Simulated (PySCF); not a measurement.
# One shape, several levels: CdH2 (SMILES [H][Cd][H])

We compute a comparison of 6 runs (B2PLYP/STO-3G, SVWN5/STO-3G, wB97X-V/STO-3G, BCCD(T)/STO-3G, CCSDTQ/STO-3G, CCSD(T)/STO-3G) of CdH2. 

The results are computed with PySCF 2.14.0.

## (1) The molecule

CdH2 has 3 atoms, charge 0, and is taken as a singlet. As SMILES, `[H][Cd][H]`. The start is not the relaxed shape.

Bond lengths: Cd1–H2 1.657 Å, Cd1–H3 1.990 Å. Angles: H2–Cd1–H3 180.0°.

## (2) A single-point energy at B2PLYP/STO-3G (run 1)

job.py

```python
from pyscf import gto, dft, mp

molecule = gto.Mole()
molecule.atom = '''
Cd    -0.005907    -0.007740     0.627697
H     -0.039374    -0.048710     3.758312
H      0.032484     0.040402    -3.132542
'''
molecule.max_memory = 1860
molecule.verbose = 3
molecule.unit = 'bohr'
molecule.basis = 'sto-3g'
molecule.build()

mf = dft.RKS(molecule)
mf.xc = '0.53*HF + 0.47*B88, 0.73*LYP'
mf.grids.level = 5
mf.conv_tol = 1e-10
mf.kernel()
if not mf.converged:
    mf = mf.newton().run(mf.mo_coeff, mf.mo_occ)

pt = mp.MP2(mf, frozen=14).run()
e_final = mf.e_tot + 0.27 * pt.e_corr
print('PT2 part  %.8f' % (0.27 * pt.e_corr))
print('E(%s) = %.9f' % ('B2PLYP', e_final))
```

Run with:

```
OMP_NUM_THREADS=1 python job.py
```

The log of the run:

```text
converged SCF energy = -5414.18845652316
E(RMP2) = -5414.23661732361  E_corr = -0.0481608004540572
E(SCS-RMP2) = -5414.24450572388  E_corr = -0.0560492007191046
PT2 part  -0.01300342
E(B2PLYP) = -5414.201459939
```

Wall time 2.2 s (1 thread of Arm Neoverse V2, shared host); peak memory 0.21 GiB.

## (3) A single-point energy at SVWN5/STO-3G (run 2)

job.py

```python
from pyscf import gto, dft

mol = gto.Mole()
mol.atom = [
    ('Cd', (-0.003126, -0.004096, 0.332163)),
    ('H', (-0.020836, -0.025776, 1.988813)),
    ('H', (0.017190, 0.021380, -1.657670)),
]
mol.charge = 0
mol.max_memory = 1860
mol.basis = 'sto-3g'
mol.verbose = 3
mol.build()

calc0 = dft.RKS(mol)
calc0.xc = 'svwn'
calc0.conv_tol = 1e-10
calc0.grids.level = 5
calc0.kernel()
if not calc0.converged:
    calc0 = calc0.newton().run(calc0.mo_coeff, calc0.mo_occ)

e_final = calc0.e_tot
print('Final energy', e_final)
```

Run with:

```
OMP_NUM_THREADS=1 python job.py
```

The log of the run:

```text
converged SCF energy = -5409.16969477606
Final energy -5409.1696947760565
```

Run time: 1.4 s. Hardware: 1 thread of Arm Neoverse V2, shared host; peak memory 0.14 GiB.

Runs 3 to 5 aren't shown in full; the table further down has their settings and results.

## (4) A single-point energy at CCSD(T)/STO-3G (run 6)

job.py

```python
from pyscf import gto, cc

mol = gto.Mole()
mol.atom = [
    ('Cd', (-0.003126, -0.004096, 0.332163)),
    ('H', (-0.020836, -0.025776, 1.988813)),
    ('H', (0.017190, 0.021380, -1.657670)),
]
mol.basis = 'sto-3g'
mol.max_memory = 1860
mol.spin = 0
mol.verbose = 3
mol.build()

myscf = mol.RHF()
myscf.conv_tol = 1e-10
myscf.kernel()
if not myscf.converged:
    myscf = myscf.newton().run(myscf.mo_coeff, myscf.mo_occ)

mycc = cc.CCSD(myscf, frozen=14)
mycc.kernel()
e_t = mycc.ccsd_t()
e_tot = mycc.e_tot + e_t
print(f'total energy: {e_tot:.8f} hartree')
```

Run with:

```
OMP_NUM_THREADS=1 python job.py
```

The log of the run:

```text
converged SCF energy = -5412.68168843017
E(CCSD) = -5412.734166344927  E_corr = -0.05247791476119621
CCSD(T) correction = -0.000812283130603072
total energy: -5412.73497863 hartree
```

Run time: 0.76 s. Hardware: 1 thread of Arm Neoverse V2, shared host; peak memory 0.12 GiB.

## (5) All runs side by side

```csv
run,level,frozen core orbitals,nlc grid,integration grid,energy (Eh),dipole moment (D) of the reference,HOMO energy (eV),LUMO energy (eV),wall time
1,B2PLYP/STO-3G,14,–,5,-5414.201460,0.46,-5.42,6.05,2.2 s
2,SVWN5/STO-3G,–,–,5,-5409.169695,0.37,-1.98,3.15,1.4 s
3,wB97X-V/STO-3G,–,1,5,-5414.375556,0.45,-6.47,7.03,7.8 s
4,BCCD(T)/STO-3G,14,–,–,-5412.734971,–,–,–,0.86 s
5,CCSDTQ/STO-3G,14,–,–,-5412.735393,0.51,-7.16,8.81,19 s
6,CCSD(T)/STO-3G,14,–,–,-5412.734979,0.51,-7.16,8.81,0.76 s
```

## (6) Outcome

| quantity | value |
| --- | --- |
| run 6: total energy | -5412.73498 Eh |
| run 6: dipole moment (Hartree–Fock density) | 0.51 D |
| run 6: HOMO energy (Hartree–Fock orbitals) | -7.16 eV |
| run 6: LUMO energy (Hartree–Fock orbitals) | 8.81 eV |
| run 6: HOMO–LUMO gap (Hartree–Fock orbitals) | 15.97 eV |
| run 6: correlation energy (14 core orbitals frozen) | -53.3 mEh |
| run 6: (T) correction | -0.81 mEh |
| run 6: T1 diagnostic | 0.010 |

Among the runs that give it from their own density at one geometry, the dipole moment runs from 0.37 D (SVWN5/STO-3G) to 0.46 D (B2PLYP/STO-3G). A double hybrid's value is that of its SCF part. Among the runs that give it from their own density at one geometry, the HOMO–LUMO gap runs from 5.12 eV (SVWN5/STO-3G) to 13.51 eV (wB97X-V/STO-3G). Totals of different functionals can't be ranked against each other. All runs together took 32 s, the longest 19 s.
